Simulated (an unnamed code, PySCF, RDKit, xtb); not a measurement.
# BSi3NH9Cl: ranking a sample of isomers, part 2 of 2

Which of a sample of isomers of BSi3NH9Cl is the most stable in the gas at 298.15 K, and what are its properties? The sample is small against all isomers, and the most stable one of this formula need not be in it. One structure proposed beforehand is put among the starts (marked given), to see whether the search confirms or beats it.

xtb, the unnamed code and PySCF; isolated molecules. Earlier steps stand in the parts before.

## (11) c766a at CCSD(T)/def2-SVP

Contents of input.yaml:

```yaml
basis:
  gaussian:
    orbitals: def2-SVP
crystal:
  periodic: [false, false, false]
  atoms:
    - {symbol: B, position_ang: [-0.465873, 0.823336, -1.744667]}
    - {symbol: Cl, position_ang: [0.181451, 1.774171, 2.277888]}
    - {symbol: N, position_ang: [0.347576, 0.632072, -0.602704]}
    - {symbol: Si, position_ang: [0.719604, -1.040507, -0.086457]}
    - {symbol: Si, position_ang: [-1.159827, -1.971743, 0.960120]}
    - {symbol: Si, position_ang: [0.906043, 1.992870, 0.347952]}
    - {symbol: H, position_ang: [-0.772151, 1.940212, -2.097510]}
    - {symbol: H, position_ang: [-0.850924, -0.143376, -2.367344]}
    - {symbol: H, position_ang: [1.134576, -1.830237, -1.282414]}
    - {symbol: H, position_ang: [1.871539, -0.961500, 0.864431]}
    - {symbol: H, position_ang: [-1.474181, -1.207131, 2.203523]}
    - {symbol: H, position_ang: [-0.906444, -3.404319, 1.308195]}
    - {symbol: H, position_ang: [-2.326324, -1.896027, 0.027558]}
    - {symbol: H, position_ang: [0.383524, 3.254088, -0.230222]}
    - {symbol: H, position_ang: [2.389609, 1.987492, 0.450853]}
correlation:
  method: ccsd_t
  frozen_orbitals: {Cl: 5, B: 1, H: 0, Si: 5, "N": 1}
```

Run with:

```
dft run input.yaml --threads 2 --pin off --max-ram 6090MiB --events-out events.jsonl --progress --plain --runs-dir runs
```

Standard output, cut to the lines that bear on the results:

```text
Warning: RAYON_NUM_THREADS=2 ignored (pool sized by the plan → 2); use --threads N
Functional definition: HF
  name "HF"
[...]
1406 factors; integrals over basis functions are off by at most 1.2e-3 eV
[...]
mean field -38376.59706162 eV, -1410.3139294228 hartree, gradient 3.2e-6 eV, S^2 0.000000; 0 other end points of the search recorded, 0 dependent functions left out
22 core orbitals not correlated: weight in the atoms' cores, before any rotation towards them, 1.000 or more for the frozen orbitals, at most 0.000 for the correlated occupied ones
reference -38376.59706162 eV, -1410.3139294228 hartree; 18, 18 occupied and 105, 105 virtual orbitals, 1406 factors
second order -18.54401956 eV of doubles, -0.00000000 eV of singles
cycle   1  -20.14592389 eV  change    -1.6e0 eV  update   1.1e-1
[...]
cycle   9  -20.92702649 eV  change   -1.5e-5 eV  update   2.2e-5
perturbative correction -0.57959418 eV, -0.0212996932 hartree
Total energy: -38398.10368229 eV, -1411.1042831545 hartree
```

Wall time 38 s (2 threads of Arm Neoverse V2, shared host); peak memory 0.97 GiB.

## (12) Free energies and the winner

Energies in kcal/mol from c766a; G adds the thermal terms to the CCSD(T)/def2-SVP + MP2/def2-TZVPP - MP2/def2-SVP energy. The columns left of the relaxed level are at the tight-binding geometries.

| label | SMILES | spin | GFN2-xTB | HF/STO-3G | r2SCAN-D4/def2-SVP | PBE0-D4/def2-SVP | HF/def2-SVP | MP2/def2-SVP | CCSD(T)/def2-SVP + MP2/def2-TZVPP - MP2/def2-SVP | G | share at equilibrium | T1 |
| --- | --- | --- | --- | --- | --- | --- | --- | --- | --- | --- | --- | --- |
| c766a | BN([SiH2][SiH3])[SiH2]Cl | singlet | 0.0 | 0.0 | 0.0 | 0.0 | 0.0 | 0.0 | 0.0 | 0.0 | 81.0 % | 0.013 |
| c980a | [SiH3][SiH2]N([SiH3])BCl | singlet | 0.6 | 2.2 | -1.3 | -2.1 | 1.0 | -2.6 | 1.6 | 1.0 | 15.0 % | 0.013 |
| c980c | [SiH3][SiH2]N([SiH3])BCl | singlet | 1.1 | 3.2 | -0.2 | -1.2 | 1.3 | -1.5 | 2.3 | 1.8 | 4.0 % | 0.013 |

Lowest found: c766a, `BN([SiH2][SiH3])[SiH2]Cl`, a singlet. Bond lengths: B1–N3 1.415 Å, N3–Si4 1.790 Å, Si4–Si5 2.344 Å, Cl2–Si6 2.073 Å, N3–Si6 1.751 Å, B1–H7 1.211 Å, B1–H8 1.213 Å, Si4–H9 1.492 Å, Si4–H10 1.496 Å, Si5–H11 1.493 Å, Si5–H12 1.496 Å, Si5–H13 1.495 Å, Si6–H14 1.483 Å, Si6–H15 1.487 Å. Some angles: B1–N3–Si4 118.6°, B1–N3–Si6 121.1°, Si4–N3–Si6 120.2°, N3–Si4–Si5 109.5°, Cl2–Si6–N3 108.2°, N3–B1–H7 120.4°, N3–B1–H8 119.3°, N3–Si4–H9 108.7°, N3–Si4–H10 107.1°, Si5–Si4–H9 111.8°.

```xyz
15

B    -0.4659    0.8233   -1.7447
Cl    0.1815    1.7742    2.2779
N     0.3476    0.6321   -0.6027
Si    0.7196   -1.0405   -0.0865
Si   -1.1598   -1.9717    0.9601
Si    0.9060    1.9929    0.3480
H    -0.7722    1.9402   -2.0975
H    -0.8509   -0.1434   -2.3673
H     1.1346   -1.8302   -1.2824
H     1.8715   -0.9615    0.8644
H    -1.4742   -1.2071    2.2035
H    -0.9064   -3.4043    1.3082
H    -2.3263   -1.8960    0.0276
H     0.3835    3.2541   -0.2302
H     2.3896    1.9875    0.4509
```

## (13) Density, orbitals and dipole (PBE0/def2-SVPD)

Changes to input.yaml since step 11:

```diff
@@ -1,4 +1 @@
-basis:
-  gaussian:
-    orbitals: def2-SVP
 crystal:
@@ -21,4 +18,5 @@
     - {symbol: H, position_ang: [2.389609, 1.987492, 0.450853]}
-correlation:
-  method: ccsd_t
-  frozen_orbitals: {Cl: 5, B: 1, H: 0, Si: 5, "N": 1}
+basis:
+  gaussian: {orbitals: def2-SVPD}
+output: {forces: true, orbitals: {seedname: orbitals}}
+hamiltonian: {xc: pbe0}
```

Run with:

```
dft run input.yaml --threads 2 --pin off --max-ram 6090MiB --events-out events.jsonl --progress --plain --runs-dir runs
```

Standard output, cut to the lines that bear on the results:

```text
Warning: RAYON_NUM_THREADS=2 ignored (pool sized by the plan → 2); use --threads N
[... 2 set-up lines as earlier in the session ...]
[...]
2039 factors; integrals over basis functions are off by at most 9.7e-4 eV
[...]
mean field -38441.81960604 eV, -1412.7108137208 hartree, gradient 6.2e-5 eV, S^2 0.000000; 0 other end points of the search recorded, 0 dependent functions left out
[...]
Atom 10 at    -1.474181    -1.207131     2.203523 Å, force    -0.011715    -0.025564    -0.007987 eV/Å
Atom 11 at    -0.906444    -3.404319     1.308195 Å, force    -0.002878     0.011974    -0.005418 eV/Å
Atom 12 at    -2.326324    -1.896027     0.027558 Å, force     0.005477    -0.005974     0.010900 eV/Å
Atom 13 at     0.383524     3.254088    -0.230222 Å, force    -0.018927    -0.003218     0.033677 eV/Å
Atom 14 at     2.389609     1.987492     0.450853 Å, force    -0.018542    -0.010992     0.037156 eV/Å
Dipole moment:     0.169033    -0.062772    -0.114436 e Å
```

Wall time 14 s (2 threads of Arm Neoverse V2, shared host); peak memory 0.77 GiB.

## (14) Electronic excitations (TD-CAM-B3LYP/def2-SVPD)

An in-house driver calls PySCF's response routines at TD-CAM-B3LYP/def2-SVPD; it has no typed input.

Standard output:

```text
coarse grid: 14224 points
cycle   1  E = -1413.0919942741  dE =  9.170e-02  |g| = 4.429e-01  |ddm| = 4.843e+00
cycle   2  E = -1413.1003110640  dE = -8.317e-03  |g| = 4.487e-01  |ddm| = 1.344e+00
cycle   3  E = -1413.1448346646  dE = -4.452e-02  |g| = 7.628e-02  |ddm| = 5.950e-01
cycle   4  E = -1413.1460844648  dE = -1.250e-03  |g| = 3.154e-02  |ddm| = 1.406e-01
cycle   5  E = -1413.1463634365  dE = -2.790e-04  |g| = 3.265e-03  |ddm| = 5.631e-02
cycle   6  E = -1413.1463671467  dE = -3.710e-06  |g| = 7.235e-04  |ddm| = 9.460e-03
final grid: 118072 points
cycle   7  E = -1413.3147559043  dE = -1.078e-05  |g| = 2.528e-03  |ddm| = 3.822e-02
cycle   8  E = -1413.3147551086  dE =  7.957e-07  |g| = 3.236e-03  |ddm| = 6.993e-03
cycle   9  E = -1413.3147573991  dE = -2.290e-06  |g| = 2.652e-04  |ddm| = 3.253e-03
cycle  10  E = -1413.3147574159  dE = -1.677e-08  |g| = 6.312e-05  |ddm| = 5.205e-04
cycle  11  E = -1413.3147574171  dE = -1.274e-09  |g| = 1.246e-05  |ddm| = 1.683e-04
cycle  12  E = -1413.3147574172  dE = -5.048e-11  |g| = 3.795e-06  |ddm| = 2.983e-05
converged SCF energy = -1413.3147574172

Static polarisability (au): isotropic 116.205, principal 104.567 117.372 126.675

Singlet excitations
state   eV       nm        f      main configurations
  1   6.3832    194.2   0.00975   H-1->L 0.57, H->L 0.16, H-3->L 0.11
  2   6.6397    186.7   0.01627   H->L+1 0.55, H->L 0.32
  3   6.6828    185.5   0.06298   H->L 0.45, H->L+1 0.27, H-1->L 0.12
  4   7.3354    169.0   0.06311   H->L+5 0.49, H->L+3 0.29
  5   7.6060    163.0   0.12309   H->L+2 0.72
  6   7.7137    160.7   0.03518   H->L+3 0.23, H-2->L+2 0.14, H-2->L+1 0.12
  7   7.8104    158.7   0.06189   H->L+3 0.19, H->L+5 0.16, H-2->L 0.12
  8   7.8338    158.3   0.12634   H->L+4 0.51, H-2->L 0.15, H->L+5 0.09

Triplet excitations (Tamm-Dancoff, eV): 5.6961 5.8643 5.9964
```

The roots found:

| excited state | energy (eV) | strength |
| --- | --- | --- |
| 1 | 6.383 | 0.0097 |
| 2 | 6.640 | 0.0163 |
| 3 | 6.683 | 0.0630 |
| 4 | 7.335 | 0.0631 |
| 5 | 7.606 | 0.1231 |
| 6 | 7.714 | 0.0352 |
| 7 | 7.810 | 0.0619 |
| 8 | 7.834 | 0.1263 |

## (15) NMR shieldings (GIAO PBE0/pcSseg-1)

An in-house driver calls PySCF's response routines at GIAO PBE0/pcSseg-1; it has no typed input.

Standard output:

```text
coarse grid: 14224 points
cycle   1  E = -1413.0421177776  dE =  8.924e-02  |g| = 4.195e-01  |ddm| = 3.421e+00
cycle   2  E = -1413.0168659042  dE =  2.525e-02  |g| = 5.494e-01  |ddm| = 8.435e-01
cycle   3  E = -1413.0824077104  dE = -6.554e-02  |g| = 8.675e-02  |ddm| = 4.797e-01
cycle   4  E = -1413.0840014452  dE = -1.594e-03  |g| = 2.971e-02  |ddm| = 1.065e-01
cycle   5  E = -1413.0842159533  dE = -2.145e-04  |g| = 3.667e-03  |ddm| = 3.386e-02
cycle   6  E = -1413.0842186675  dE = -2.714e-06  |g| = 1.081e-03  |ddm| = 5.695e-03
final grid: 118072 points
cycle   7  E = -1413.1134486235  dE = -2.131e-05  |g| = 5.758e-03  |ddm| = 1.749e-02
cycle   8  E = -1413.1134400900  dE =  8.533e-06  |g| = 8.285e-03  |ddm| = 1.072e-02
cycle   9  E = -1413.1134548575  dE = -1.477e-05  |g| = 1.137e-03  |ddm| = 6.608e-03
cycle  10  E = -1413.1134551095  dE = -2.520e-07  |g| = 2.234e-04  |ddm| = 1.066e-03
cycle  11  E = -1413.1134551230  dE = -1.352e-08  |g| = 3.177e-05  |ddm| = 2.859e-04
cycle  12  E = -1413.1134551232  dE = -2.233e-10  |g| = 9.546e-06  |ddm| = 5.425e-05
converged SCF energy = -1413.1134551232

GIAO shielding tensors (ppm)
atom      isotropic    diamagn.    paramagn.     s11        s22        s33       span
  0 B       50.483     197.013    -146.530     18.649     21.858    110.943     92.294
  1 Cl     912.892    1149.713    -236.821    772.182    943.825   1022.669    250.486
  2 N      129.881     331.925    -202.044      1.513    124.718    263.413    261.900
  3 Si     383.093     880.761    -497.668    332.578    367.341    449.360    116.782
  4 Si     451.753     880.795    -429.042    444.098    445.561    465.599     21.502
  5 Si     350.008     878.242    -528.234    314.378    351.916    383.731     69.353
  6 H       25.663      30.352      -4.689     23.431     25.321     28.237      4.806
  7 H       25.698      30.725      -5.026     23.104     25.143     28.848      5.744
  8 H       26.173      29.671      -3.498     22.669     24.644     31.207      8.538
  9 H       26.105      29.998      -3.892     22.866     25.787     29.663      6.796
 10 H       27.437      29.516      -2.079     23.323     27.545     31.443      8.120
 11 H       27.734      28.560      -0.826     24.702     24.914     33.585      8.883
 12 H       27.642      29.463      -1.821     24.461     25.931     32.535      8.074
 13 H       25.856      27.952      -2.096     22.042     24.182     31.342      9.300
 14 H       25.763      27.753      -1.990     22.415     23.915     30.960      8.545
```

Isotropic shieldings, averaged over atoms that the bond graph makes equivalent (absolute, not shifts):

| atoms | shielding (ppm) |
| --- | --- |
| B1 | 50.5 |
| Cl2 | 912.9 |
| N3 | 129.9 |
| Si4 | 383.1 |
| Si5 | 451.8 |
| Si6 | 350.0 |
| H7, H8 | 25.68 |
| H9, H10 | 26.14 |
| H11, H12, H13 | 27.60 |
| H14, H15 | 25.81 |

## (16) The cation at the same geometry (PBE0/def2-SVPD)

Changes to input.yaml since step 13:

```diff
@@ -5,3 +5,3 @@
     - {symbol: Cl, position_ang: [0.181451, 1.774171, 2.277888]}
-    - {symbol: N, position_ang: [0.347576, 0.632072, -0.602704]}
+    - {symbol: "N", position_ang: [0.347576, 0.632072, -0.602704]}
     - {symbol: Si, position_ang: [0.719604, -1.040507, -0.086457]}
@@ -20,3 +20,4 @@
   gaussian: {orbitals: def2-SVPD}
-output: {forces: true, orbitals: {seedname: orbitals}}
-hamiltonian: {xc: pbe0}
+total_charge: 1
+magnetization: {spin_polarized: true, initial_magnetization: 1}
+hamiltonian: {xc: {name: PBE0}}
```

Run with:

```
dft run input.yaml --threads 2 --pin off --max-ram 6090MiB --events-out events.jsonl --progress --plain --runs-dir runs
```

Standard output, cut to the lines that bear on the results:

```text
Warning: RAYON_NUM_THREADS=2 ignored (pool sized by the plan → 2); use --threads N
[... 2 set-up lines as earlier in the session ...]
[...]
1931 factors; their error is unknown
[...]
mean field -38432.05824498 eV, -1412.3520903184 hartree, gradient 2.3e-5 eV, S^2 0.756206; 8 other end points of the search recorded, 0 dependent functions left out
reference -38432.05829340 eV, -1412.3520920978 hartree; 40, 39 occupied and 171, 172 virtual orbitals, 1931 factors
Total energy: -38432.05829340 eV, -1412.3520920978 hartree
```

It took 50 s on 2 threads of Arm Neoverse V2, shared host; peak memory 1.1 GiB.

Difference from the parent: 9.76 eV.

## (17) The anion at the same geometry (PBE0/def2-SVPD)

Changes to input.yaml since step 16:

```diff
@@ -20,4 +20,5 @@
   gaussian: {orbitals: def2-SVPD}
-total_charge: 1
+total_charge: -1
 magnetization: {spin_polarized: true, initial_magnetization: 1}
 hamiltonian: {xc: {name: PBE0}}
+scf: {lower_state_search: "off"}
```

Run with:

```
dft run input.yaml --threads 2 --pin off --max-ram 6090MiB --events-out events.jsonl --progress --plain --runs-dir runs
```

Standard output, cut to the lines that bear on the results:

```text
Warning: RAYON_NUM_THREADS=2 ignored (pool sized by the plan → 2); use --threads N
[... 2 set-up lines as earlier in the session ...]
[...]
1931 factors; their error is unknown
[...]
mean field -38441.18662919 eV, -1412.6875522505 hartree, gradient 2.9e-6 eV, S^2 0.754425; 0 other end points of the search recorded, 0 dependent functions left out
reference -38441.18668498 eV, -1412.6875543010 hartree; 41, 40 occupied and 170, 171 virtual orbitals, 1931 factors
Total energy: -38441.18668498 eV, -1412.6875543010 hartree
Checks for a lower state left out: stability, starts, cluster_reference, orbital_swaps, neighbouring_geometries, increment
```

Wall time 21 s (2 threads of Arm Neoverse V2, shared host); peak memory 0.91 GiB.

Parent less the species with the added electron: -0.63 eV. In this basis the extra electron isn't bound at this geometry, so the number hangs on the basis; a diffuse state bound by the dipole can't be described by it.

## (18) The triplet at the same geometry (PBE0/def2-SVPD)

Changes to input.yaml since step 17:

```diff
@@ -19,6 +19,8 @@
 basis:
-  gaussian: {orbitals: def2-SVPD}
-total_charge: -1
-magnetization: {spin_polarized: true, initial_magnetization: 1}
-hamiltonian: {xc: {name: PBE0}}
-scf: {lower_state_search: "off"}
+  gaussian:
+    orbitals: def2-SVPD
+magnetization:
+  spin_polarized: true
+  initial_magnetization: 2
+hamiltonian:
+  xc: pbe0
```

Run with:

```
dft run input.yaml --threads 2 --pin off --max-ram 6090MiB --events-out events.jsonl --progress --plain --runs-dir runs
```

Standard output, cut to the lines that bear on the results:

```text
Warning: RAYON_NUM_THREADS=2 ignored (pool sized by the plan → 2); use --threads N
[... 2 set-up lines as earlier in the session ...]
[...]
1931 factors; their error is unknown
[...]
mean field -38436.31555314 eV, -1412.5085435076 hartree, gradient 8.6e-6 eV, S^2 2.007368; 4 other end points of the search recorded, 0 dependent functions left out
reference -38436.31560545 eV, -1412.5085454299 hartree; 41, 39 occupied and 170, 172 virtual orbitals, 1931 factors
Total energy: -38436.31560545 eV, -1412.5085454299 hartree
```

Wall time 45 s (2 threads of Arm Neoverse V2, shared host); peak memory 1.1 GiB.

It lies 5.50 eV above the singlet.

## (19) Summary of results

This closing draws on all 2 parts.

| quantity | value |
| --- | --- |
| lowest structure found | BN([SiH2][SiH3])[SiH2]Cl, singlet |
| next finalist | [SiH3][SiH2]N([SiH3])BCl, singlet, 1.0 kcal/mol higher in G |
| share at equilibrium, among the finalists | 81.0 % |
| funnel | 80 starts, 74 minima at GFN2-xTB from these starts (76 with those found later), 12 screening runs, 4 relaxed, 3 ranked |
| dipole moment (PBE0/def2-SVPD) | 1.03 D |
| HOMO energy (PBE0/def2-SVPD) | -8.06 eV |
| LUMO energy (PBE0/def2-SVPD) | -0.86 eV |
| HOMO–LUMO gap (PBE0/def2-SVPD) | 7.20 eV |
| lowest excitation (TD-CAM-B3LYP/def2-SVPD) | 6.38 eV (f = 0.010) |
| strongest of the states computed, same level | 7.83 eV (f = 0.126) |
| lowest triplet excitation, same level, Tamm-Dancoff | 5.70 eV |
| vertical ionisation energy | 9.76 eV |
| vertical electron affinity | -0.63 eV (unbound: the value depends on the basis) |
| vertical triplet less singlet | +5.50 eV |

What this shows: The search ends on `BN([SiH2][SiH3])[SiH2]Cl`. Its margin of 1.0 kcal/mol is inside the likely error of CCSD(T)/def2-SVP + MP2/def2-TZVPP - MP2/def2-SVP with harmonic terms (about 1.5 kcal/mol), so the order of the first two is not settled. With 33 minima in the window unscreened, the next finalist need not be the second lowest, and margin and share hold for the finalists alone. GFN2-xTB and HF/def2-SVP already put its bonding pattern lowest among the structures in one piece; HF/STO-3G favours the singlet BN([SiH3])[Si@H]([SiH3])Cl (c768a, not a finalist); r2SCAN-D4/def2-SVP, PBE0-D4/def2-SVP and MP2/def2-SVP favour the singlet [SiH3][SiH2]N([SiH3])BCl. 33 minima inside the window were never screened. The structure proposed beforehand is the winner. Lowest found is not proven lowest: the search is finite, and each finalist counts with one conformer.
